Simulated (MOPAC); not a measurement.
# C2H5NSi (SMILES C[SiH]1C=N1), step by step

Wanted: a geometry optimisation (singlet C2H5NSi, PM7), then vibrational wavenumbers (singlet C2H5NSi, PM7), then energy and one-electron properties (singlet C2H5NSi, PM7), then the vertical excitations (singlet C2H5NSi, INDO/S(14 orbitals)), then a single-point energy (triplet C2H5NSi, PM7), then a geometry optimisation (triplet C2H5NSi, PM7) of C2H5NSi. 

The calculation is run with MOPAC 23.2.5.

2 further runs of the same task are left out: 1 that didn't finish, 1 set aside as unsound or not needed.

## Step 1: Starting point

The species is C2H5NSi (9 atoms), meant as a singlet with charge 0. SMILES: `C[SiH]1C=N1`. All atoms were displaced at random from a relaxed shape. The run starts from this shape.

Bond lengths: C1–Si2 1.789 Å, Si2–C3 1.777 Å, Si2–N4 1.634 Å, C3–N4 1.285 Å, C1–H5 1.187 Å, C1–H6 1.045 Å, C1–H7 1.224 Å, Si2–H8 1.530 Å, C3–H9 0.962 Å. Some angles: C1–Si2–C3 125.3°, C1–Si2–N4 122.6°, C3–Si2–N4 44.0°, Si2–C3–N4 62.1°, Si2–N4–C3 73.9°, C1–Si2–H8 113.6°, C3–Si2–H8 117.5°, N4–Si2–H8 116.1°, Si2–C1–H5 114.9°, Si2–C1–H6 116.6°.

## Step 2: A structure relaxation at PM7 (run 1)

Contents of c2h5nsi.mop:

```
gnorm=0.01 cycles=300 ef pm7 aux(precision=6) threads=1
C2H5NSi optimise

C     0.000000  0    0.000000  0    0.000000  0   0   0   0
Si    1.788754  1    0.000000  0    0.000000  0   1   0   0
C     1.776888  1  125.285930  1    0.000000  0   2   1   0
N     1.285066  1   62.063730  1  102.637910  1   3   2   1
H     1.187489  1  114.913970  1  -88.161880  1   1   2   4
H     1.045273  1  104.953660  1 -129.440460  1   1   5   2
H     1.223569  1  115.631750  1   96.662240  1   1   6   5
H     1.529961  1  116.086370  1  103.511040  1   2   4   3
H     0.961759  1  141.869690  1  157.931120  1   3   4   2
```

Launch:

```
$ mopac c2h5nsi.mop
```

c2h5nsi.out:

```text
MOPAC v23.2.5
PM7 CALCULATION RESULTS

 *  PM7        - The PM7 Hamiltonian to be used
 *  EF         - USE EF ROUTINE FOR MINIMUM SEARCH
 *  THREADS=1  - MULTI-THREADING NOT USED
 *  CYCLES=    - DO A MAXIMUM OF 300 STEPS
 *  GNORM      - EXIT WHEN GRADIENT NORM DROPS BELOW 0.010
 *  AUX        - OUTPUT AUXILIARY INFORMATION
gnorm=0.01 cycles=300 ef pm7 aux(precision=6) threads=1
 C2H5NSi optimise

  ATOM    CHEMICAL      BOND LENGTH      BOND ANGLE     TWIST ANGLE
 NUMBER    SYMBOL       (ANGSTROMS)      (DEGREES)       (DEGREES)
   (I)                     NA:I           NB:NA:I       NC:NB:NA:I       NA    NB    NC
     1       C          0.00000000       0.0000000       0.0000000        0     0     0
     2      Si          1.78875400  *    0.0000000       0.0000000        1     0     0
     3       C          1.77688800  *  125.2859300  *    0.0000000        2     1     0
     4       N          1.28506600  *   62.0637300  *  102.6379100  *     3     2     1
     5       H          1.18748900  *  114.9139700  *  -88.1618800  *     1     2     4
     6       H          1.04527300  *  104.9536600  * -129.4404600  *     1     5     2
     7       H          1.22356900  *  115.6317500  *   96.6622400  *     1     6     5
     8       H          1.52996100  *  116.0863700  *  103.5110400  *     2     4     3
     9       H          0.96175900  *  141.8696900  *  157.9311200  *     3     4     2

          CARTESIAN COORDINATES

    NO.       ATOM           X           Y           Z

     1         C          0.0000      0.0000      0.0000
     2        Si          1.7888      0.0000      0.0000
     3         C          2.8152      1.4504      0.0000
     4         N          2.6702      0.8155      1.1078
     5         H         -0.5002     -0.8464      0.6660
     6         H         -0.4682      0.8869      0.2945
     7         H         -0.4592     -0.5340     -1.0005
     8         H          2.4023     -1.3002     -0.5232
     9         H          3.0497      2.3143     -0.3518

           Empirical Formula: C2 H5 N Si  =     9 atoms

      MOLECULAR POINT GROUP   :   C1

      RHF CALCULATION, NO. OF DOUBLY OCCUPIED LEVELS = 11

          Geometry optimization using EF

          DIAGONAL MATRIX USED AS START HESSIAN

 CYCLE:     1 TIME:   0.004 TIME LEFT:  2.00D  GRAD.:   242.435 HEAT:  45.85089
 CYCLE:     2 TIME:   0.004 TIME LEFT:  2.00D  GRAD.:   128.923 HEAT:  29.18605
 CYCLE:     3 TIME:   0.004 TIME LEFT:  2.00D  GRAD.:    54.743 HEAT:  20.99467
 CYCLE:     4 TIME:   0.004 TIME LEFT:  2.00D  GRAD.:    18.691 HEAT:  17.88541
 CYCLE:     5 TIME:   0.004 TIME LEFT:  2.00D  GRAD.:    15.846 HEAT:  16.92165
 CYCLE:     6 TIME:   0.000 TIME LEFT:  2.00D  GRAD.:    10.366 HEAT:  16.35304
 CYCLE:     7 TIME:   0.004 TIME LEFT:  2.00D  GRAD.:     6.290 HEAT:  16.16973
 CYCLE:     8 TIME:   0.004 TIME LEFT:  2.00D  GRAD.:     5.118 HEAT:  16.04834
 CYCLE:     9 TIME:   0.000 TIME LEFT:  2.00D  GRAD.:     4.259 HEAT:  15.97543
 CYCLE:    10 TIME:   0.004 TIME LEFT:  2.00D  GRAD.:     2.302 HEAT:  15.95201
 CYCLE:    11 TIME:   0.004 TIME LEFT:  2.00D  GRAD.:     1.001 HEAT:  15.94647
 CYCLE:    12 TIME:   0.000 TIME LEFT:  2.00D  GRAD.:     0.618 HEAT:  15.94469
 CYCLE:    13 TIME:   0.004 TIME LEFT:  2.00D  GRAD.:     0.523 HEAT:  15.94381
 CYCLE:    14 TIME:   0.000 TIME LEFT:  2.00D  GRAD.:     0.489 HEAT:  15.94315
 CYCLE:    15 TIME:   0.004 TIME LEFT:  2.00D  GRAD.:     0.460 HEAT:  15.94264
 CYCLE:    16 TIME:   0.000 TIME LEFT:  2.00D  GRAD.:     0.438 HEAT:  15.94213
 CYCLE:    17 TIME:   0.004 TIME LEFT:  2.00D  GRAD.:     0.508 HEAT:  15.94168
 CYCLE:    18 TIME:   0.004 TIME LEFT:  2.00D  GRAD.:     0.652 HEAT:  15.94130
 CYCLE:    19 TIME:   0.000 TIME LEFT:  2.00D  GRAD.:     0.630 HEAT:  15.94068
 CYCLE:    20 TIME:   0.004 TIME LEFT:  2.00D  GRAD.:     0.662 HEAT:  15.93983
 CYCLE:    21 TIME:   0.004 TIME LEFT:  2.00D  GRAD.:     0.495 HEAT:  15.93937
 CYCLE:    22 TIME:   0.000 TIME LEFT:  2.00D  GRAD.:     0.909 HEAT:  15.93987
 CYCLE:    23 TIME:   0.004 TIME LEFT:  2.00D  GRAD.:     0.259 HEAT:  15.93853
 CYCLE:    24 TIME:   0.000 TIME LEFT:  2.00D  GRAD.:     0.056 HEAT:  15.93846
 CYCLE:    25 TIME:   0.004 TIME LEFT:  2.00D  GRAD.:     0.044 HEAT:  15.93844
 CYCLE:    26 TIME:   0.008 TIME LEFT:  2.00D  GRAD.:     0.797 HEAT:  15.94187
 CYCLE:    27 TIME:   0.004 TIME LEFT:  2.00D  GRAD.:     0.087 HEAT:  15.93841
 CYCLE:    28 TIME:   0.000 TIME LEFT:  2.00D  GRAD.:     0.220 HEAT:  15.93873
 CYCLE:    29 TIME:   0.004 TIME LEFT:  2.00D  GRAD.:     0.209 HEAT:  15.93882
 CYCLE:    30 TIME:   0.004 TIME LEFT:  2.00D  GRAD.:     0.103 HEAT:  15.93868
 CYCLE:    31 TIME:   0.004 TIME LEFT:  2.00D  GRAD.:     0.060 HEAT:  15.93857
 CYCLE:    32 TIME:   0.000 TIME LEFT:  2.00D  GRAD.:     0.090 HEAT:  15.93852
 CYCLE:    33 TIME:   0.004 TIME LEFT:  2.00D  GRAD.:     0.088 HEAT:  15.93848
 CYCLE:    34 TIME:   0.004 TIME LEFT:  2.00D  GRAD.:     0.049 HEAT:  15.93844
 CYCLE:    35 TIME:   0.004 TIME LEFT:  2.00D  GRAD.:     0.028 HEAT:  15.93842
 CYCLE:    36 TIME:   0.004 TIME LEFT:  2.00D  GRAD.:     0.025 HEAT:  15.93842
 CYCLE:    37 TIME:   0.000 TIME LEFT:  2.00D  GRAD.:     0.010 HEAT:  15.93843
 CYCLE:    38 TIME:   0.004 TIME LEFT:  2.00D  GRAD.:     0.019 HEAT:  15.93843

 HEAT OF FORMATION IS ESSENTIALLY STATIONARY

 -------------------------------------------------------------------------------
 gnorm=0.01 cycles=300 ef pm7 aux(precision=6) threads=1
 C2H5NSi optimise

     GEOMETRY OPTIMISED USING EIGENVECTOR FOLLOWING (EF).
     SCF FIELD WAS ACHIEVED

                              PM7 CALCULATION

          FINAL HEAT OF FORMATION =         15.93843 KCAL/MOL =      66.68638 KJ/MOL

          COSMO AREA              =        113.26 SQUARE ANGSTROMS
          COSMO VOLUME            =        102.54 CUBIC ANGSTROMS

          GRADIENT NORM           =          0.01898          =       0.00633 PER ATOM
          IONIZATION POTENTIAL    =          9.605051 EV
          HOMO LUMO ENERGIES (EV) =         -9.605 -0.162
          NO. OF FILLED LEVELS    =         11
          MOLECULAR WEIGHT        =         71.1537         POINT GROUP:  C1

          MOLECULAR DIMENSIONS (Angstroms)

            Atom       Atom       Distance
            H     9    H     5     4.95515
            H     8    H     6     3.57801
            N     4    H     7     3.06034

          SCF CALCULATIONS        =         41

          WALL-CLOCK TIME         =      0.117 SECONDS
          COMPUTATION TIME        =      0.067 SECONDS

  ATOM    CHEMICAL      BOND LENGTH      BOND ANGLE     TWIST ANGLE
 NUMBER    SYMBOL       (ANGSTROMS)      (DEGREES)       (DEGREES)
   (I)                     NA:I           NB:NA:I       NC:NB:NA:I       NA    NB    NC
     1       C          0.00000000       0.0000000       0.0000000        0     0     0
     2      Si          1.82695827  *    0.0000000       0.0000000        1     0     0
     3       C          1.84571598  *  121.7961867  *    0.0000000        2     1     0
     4       N          1.25890264  *   69.5887326  *   99.8880253  *     3     2     1
     5       H          1.10926292  *  112.0119824  *  -93.7822954  *     1     2     4
     6       H          1.10842835  *  106.6680556  * -122.2056705  *     1     5     2
     7       H          1.10753756  *  107.0918107  *  113.6189382  *     1     6     5
     8       H          1.44646304  *  119.9558748  *  104.5750379  *     2     4     3
     9       H          1.07488839  *  144.3630488  *  179.3749097  *     3     4     2

                             CARTESIAN COORDINATES

   1    C        0.000000000     0.000000000     0.000000000
   2   Si        1.826958270     0.000000000     0.000000000
   3    C        2.799464600     1.568725255     0.000000000
   4    N        2.740332709     1.088809467     1.162333903
   5    H       -0.415752286    -0.795285167     0.652024359
   6    H       -0.405514325     0.961615342     0.373453453
   7    H       -0.429397348    -0.165015730    -1.007485573
   8    H        2.411682064    -1.252036120    -0.427503163
   9    H        3.175903659     2.384380465    -0.590241698

           Empirical Formula: C2 H5 N Si  =     9 atoms

      MOLECULAR POINT GROUP   :   C1

                  EIGENVALUES
 -36.86207 -25.16070 -21.53916 -16.43002 -14.97519 -14.67808 -13.94864 -13.80768
 -13.23156 -11.84519  -9.60505  -0.16229  -0.03083   1.29482   2.35433   4.01323
   4.72619   5.63666   5.66568   6.85584   7.29274  20.83787  21.05162  21.38253
  21.85272  22.04009

              NET ATOMIC CHARGES AND DIPOLE CONTRIBUTIONS

  ATOM NO.   TYPE          CHARGE      No. of ELECS.   s-Pop       p-Pop       d-Pop
    1          C          -0.582262        4.5823     1.03947     3.54279
    2         Si           0.009711        3.9903     0.73848     3.03490     0.21691
    3          C          -0.004749        4.0047     1.13666     2.86809
    4          N          -0.224038        5.2240     1.78850     3.43554
    5          H           0.176192        0.8238     0.82381
    6          H           0.169222        0.8308     0.83078
    7          H           0.172554        0.8274     0.82745
    8          H           0.068586        0.9314     0.93141
    9          H           0.214783        0.7852     0.78522
 DIPOLE           X         Y         Z       TOTAL
 POINT-CHG.     0.106     0.812    -1.980     2.143
 HYBRID        -0.525     0.642     0.142     0.842
 SUM           -0.419     1.454    -1.838     2.381

          ATOMIC ORBITAL ELECTRON POPULATIONS

     Atom    s        px        py        pz      x^2-y^2     xz        z^2       yz        xy
    1  C   1.03947   1.19092   1.17469   1.17718
    2 Si   0.73848   0.87739   0.95205   1.20546   0.06233   0.03817   0.02971   0.02934   0.05735
    3  C   1.13666   0.90303   0.98231   0.98276
    4  N   1.78850   1.09684   1.15170   1.18700
    5  H   0.82381
    6  H   0.83078
    7  H   0.82745
    8  H   0.93141
    9  H   0.78522

 *                    *
 * JOB ENDED NORMALLY *
 *                    *

 TOTAL JOB TIME:             0.12 SECONDS

 == MOPAC DONE ==
```

Run time: 0.14 s. Hardware: 1 thread of Arm Neoverse V2, shared host.

Steps, from the record of the run:

```tsv
step	energy from the first frame kept (eV)
0	0.0000
2	-1.0779
4	-1.2545
6	-1.2871
8	-1.2955
10	-1.2968
12	-1.2969
14	-1.2969
16	-1.2970
18	-1.2970
20	-1.2971
22	-1.2971
24	-1.2971
26	-1.2971
28	-1.2971
30	-1.2971
32	-1.2971
34	-1.2971
36	-1.2971
37	-1.2971
```

After the run. Bond lengths: C1–Si2 1.827 Å, Si2–C3 1.846 Å, Si2–N4 1.836 Å, C3–N4 1.259 Å, C1–H5 1.109 Å, C1–H6 1.108 Å, C1–H7 1.108 Å, Si2–H8 1.446 Å, C3–H9 1.075 Å. Some angles: C1–Si2–C3 121.8°, C1–Si2–N4 119.8°, C3–Si2–N4 40.0°, Si2–C3–N4 69.6°, Si2–N4–C3 70.4°, C1–Si2–H8 113.8°, C3–Si2–H8 121.5°, N4–Si2–H8 120.0°, Si2–C1–H5 112.0°, Si2–C1–H6 111.5°.

## Step 3: Vibrational wavenumbers at PM7 (run 2)

Contents of calc.mop:

```
pm7 thermo(250,350,50) force aux(precision=6) t=10m threads=1
frequencies of C2H5NSi

C      0.000000 1     0.000000 1     0.000000 1
Si     1.826958 1     0.000000 1     0.000000 1
C      2.799465 1     1.568725 1     0.000000 1
N      2.740333 1     1.088809 1     1.162334 1
H     -0.415752 1    -0.795285 1     0.652024 1
H     -0.405514 1     0.961615 1     0.373453 1
H     -0.429397 1    -0.165016 1    -1.007486 1
H      2.411682 1    -1.252036 1    -0.427503 1
H      3.175904 1     2.384380 1    -0.590242 1
```

Launch:

```
$ mopac calc.mop
```

calc.out, cut to the lines that bear on the results:

```text
MOPAC v23.2.5
PM7 CALCULATION RESULTS
[...]
           Empirical Formula: C2 H5 N Si  =     9 atoms
      MOLECULAR POINT GROUP   :   C1
[...]
 DIPOLE           X         Y         Z       TOTAL
 POINT-CHG.     0.106     0.812    -1.980     2.143
 HYBRID        -0.525     0.642     0.142     0.842
 SUM           -0.419     1.454    -1.838     2.381
          GRADIENT NORM =   0.07417
[...]
           FORCE CONSTANT IN CARTESIAN COORDINATES (Millidynes/A)
    ATOM   CHEMICAL       X               Y               Z
   NUMBER   SYMBOL  FORCE CONSTANT  FORCE CONSTANT  FORCE CONSTANT
      1       C        5.192480        5.677699        5.631959
      2      Si        5.100986        5.490591        2.811385
      3       C        2.393280        6.738516       11.255997
      4       N        1.261760        3.295568       12.940865
      5       H        1.082710        2.295617        1.721287
      6       H        1.057008        3.107087        0.924782
      7       H        1.113983        0.623854        3.369502
      8       H        0.757500        2.425906        0.455814
      9       H        0.838468        2.486049        1.630327
[...]
 * JOB ENDED NORMALLY *
[...]
```

Run time: 0.16 s. Hardware: 1 thread of Arm Neoverse V2, shared host.

(Continued in part 2 of 4.)
